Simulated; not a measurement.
# Ge2N: from a guess to a relaxed structure, part 3 of 3

The task: take a trial cell of Ge2N to zero force and stress.

DFT PBE, scalar-relativistic, plane waves, PAW.

## 4. Relaxation on the finer mesh

The end of the coarse run is made exact in the group found at a tolerance of 0.06 Å and reduced to its primitive cell.

File input.yaml:

```yaml
crystal:
  lattice:
    - [0.0, 3.6942311325, 3.6942311325]
    - [3.6942311325, 0.0, 3.6942311325]
    - [3.6942311325, 3.6942311325, 0.0]
  atoms:
    - { symbol: Ge, position: [0.125, 0.125, 0.125] }
    - { symbol: Ge, position: [0.625, 0.125, 0.125] }
    - { symbol: Ge, position: [0.125, 0.125, 0.625] }
    - { symbol: Ge, position: [0.125, 0.625, 0.125] }
    - { symbol: "N", position: [0.5, 0.5, 0.5] }
    - { symbol: "N", position: [0.75, 0.75, 0.75] }
basis:
  ecutwfc: 420
kpoints:
  mp_grid: { grid: [10, 10, 10] }
hamiltonian:
  xc: pbe
scf:
  occupations: { method: gaussian, width: 0.1 }
output:
  forces: true
  stress: true
  eigenvalues: true
  write_density: true
  write_potential: true
  elf: true
  volumetric_format: npy
relax:
  adjacent_minimum: "off"
  f_tol: 0.01
  max_steps: 80
  cell: { stress_tol: 0.05 }
```

On the command line:

```
dft run input.yaml --threads 1 --pin off --max-ram 2560MiB --backend cpu --events-out ev --progress --plain --runs-dir out
```

The program printed, cut to the lines that bear on the results:

```text
Warning: RAYON_NUM_THREADS=1 ignored (pool sized by the plan → 1); use --threads N
[...]
Pseudopotentials: kind: paw
Pseudopotential: Ge, paw, valence charge 14, recommended cutoff 420 eV (normal), Ge.paw
Pseudopotential: N, paw, valence charge 5, recommended cutoff 420 eV (normal), N.paw
Functional definition: PBE
[...]
Crystal: 6 atoms, lattice volume = 100.833 Å³
[...]
  cell:  # Å, volume = 100.7440 Å³
    - [-3.8215290246716924e-35, 3.693145939296476, 3.693145939296476]
    - [3.693145939296476, 1.9107645123358462e-35, 3.693145939296476]
    - [3.693145939296476, 3.693145939296476, -6.369215041119487e-36]
  atoms:
    - { symbol: Ge, position: [0.125, 0.125, 0.125] }
    - { symbol: Ge, position: [0.625, 0.125, 0.125] }
    - { symbol: Ge, position: [0.125, 0.125, 0.625] }
    - { symbol: Ge, position: [0.125, 0.625, 0.125] }
    - { symbol: N, position: [0.5, 0.5, 0.5] }
    - { symbol: N, position: [0.75, 0.75, 0.75] }
```

Wall time 87 s (1 thread of Intel Xeon at 2.50GHz (Skylake/Cascade Lake), shared host); peak memory 0.48 GiB.

Relaxation path:

```
step  E - E(step 1) (eV/cell)  largest force component (eV/Å)  pressure (GPa)  volume (Å³)
   1                   0.0000                          0.0000           -0.06       100.83
   2                  -0.0001                          0.0000            0.00       100.74
   3                   0.0000                          0.0000            0.00       100.74
```

Step 1 is the start. Step 3 repeats the geometry before it on a plane-wave basis chosen anew for that cell, so its energy need not be comparable with the rows above.

Lengths and angles in the start's conventional setting:

|  | before | after | change |
| --- | --- | --- | --- |
| a (Å) | 7.388 | 7.386 | 0.0 % |
| b (Å) | 7.388 | 7.386 | 0.0 % |
| c (Å) | 7.388 | 7.386 | 0.0 % |
| volume (Å³/atom) | 16.81 | 16.79 | -0.1 % |
| shortest distance (Å) | 2.612 | 2.611 | 0.0 % |
| space group (0.01 Å) | Fd-3m | Fd-3m | same |

Forces and stress were held to the start's 48 operations: a distortion of lower symmetry was not tested.

Axes a, b and c in the maps are those of this run's conventional cell (a, b, c = 7.386, 7.386, 7.386 Å).

Density in a lattice plane of the grid's cell (edges 7.39 and 7.39 Å, at 0.125 of the third edge), which holds Ge.

Ten even steps from '0' (0.06 e/Å³) to '9' (32.84 e/Å³):
```
000000000000000000000000
000000000000000000004940
000000000000000000004930
000000000000000000000100
000000000000000000000000
000000000000000100000000
000000000000003940000000
000000000000004940000000
000000000000000000000000
000000000000000000000000
000000000000000000000000
000000004940000000000000
000000004930000000000000
000000000100000000000000
000000000000000000000000
000100000000000000000000
003940000000000000000000
004940000000000000000000
000000000000000000000000
000000000000000000000000
```
Columns run along the first of these edges and rows up along the second, over one cell in 24 and 20 even steps from the bottom left corner. Atoms in the plane (fractional): Ge at (0.12, 0.12), Ge at (0.62, 0.62), Ge at (0.38, 0.38), Ge at (0.88, 0.88).

ELF in the same plane.

Values, 12 rows by 12 columns:
```
0.42 0.29 0.18 0.11 0.05 0.21 0.44 0.25 0.19 0.39 0.10 0.10
0.39 0.18 0.25 0.44 0.21 0.05 0.11 0.19 0.29 0.42 0.11 0.10
0.31 0.11 0.44 0.68 0.44 0.11 0.31 0.39 0.42 0.48 0.42 0.39
0.11 0.05 0.21 0.44 0.25 0.18 0.39 0.10 0.11 0.42 0.29 0.19
0.44 0.21 0.05 0.11 0.18 0.29 0.42 0.11 0.10 0.39 0.19 0.25
0.69 0.44 0.11 0.31 0.39 0.42 0.49 0.42 0.39 0.31 0.11 0.44
0.44 0.25 0.19 0.39 0.10 0.10 0.42 0.29 0.18 0.11 0.05 0.21
0.11 0.19 0.29 0.42 0.11 0.10 0.39 0.18 0.25 0.44 0.21 0.05
0.31 0.39 0.42 0.48 0.42 0.39 0.31 0.11 0.44 0.68 0.44 0.11
0.39 0.10 0.11 0.42 0.29 0.19 0.11 0.05 0.21 0.44 0.25 0.18
0.42 0.11 0.10 0.39 0.19 0.25 0.44 0.21 0.05 0.11 0.18 0.29
0.49 0.42 0.39 0.31 0.11 0.44 0.69 0.44 0.11 0.31 0.39 0.42
```
Columns run along the first of these edges and rows up along the second, over one cell in 12 and 12 even steps from the bottom left corner. Atoms in the plane (fractional): Ge at (0.12, 0.12), Ge at (0.62, 0.62), Ge at (0.38, 0.38), Ge at (0.88, 0.88).

Both are smooth fields of the valence electrons: close to the nuclei they are not physical.

Outside the cores ELF peaks at 0.84 in the shell around N, 0.7 Å from N; 0.50 on the Ge–Ge line, 1.3 Å from Ge.

## 5. Summary of results

This closing draws on all 3 parts. Changes of volume or cell count from the first structure of part 1.

| quantity | value |
| --- | --- |
| symmetry at the end (tolerance 0.05 Å) | space group Fd-3m (No. 227) |
| conventional cell | a = 7.386 Å, b = 7.386 Å, c = 7.386 Å, α = 90.00°, β = 90.00°, γ = 90.00° |
| volume | 16.79 Å³/atom |
| energy over the elements (uncorrected; H, N, O, F and Cl as molecules) | +1.94 eV/atom |
| gap on the mesh | none (metal) |

What this shows: The space group Fd-3m (No. 227) is kept, and the volume per atom grows by 25.9 % from the first guess. With a positive formation energy it can't be a ground state. No finished test with a distortion of lower symmetry is shown, so the end may be a saddle point.
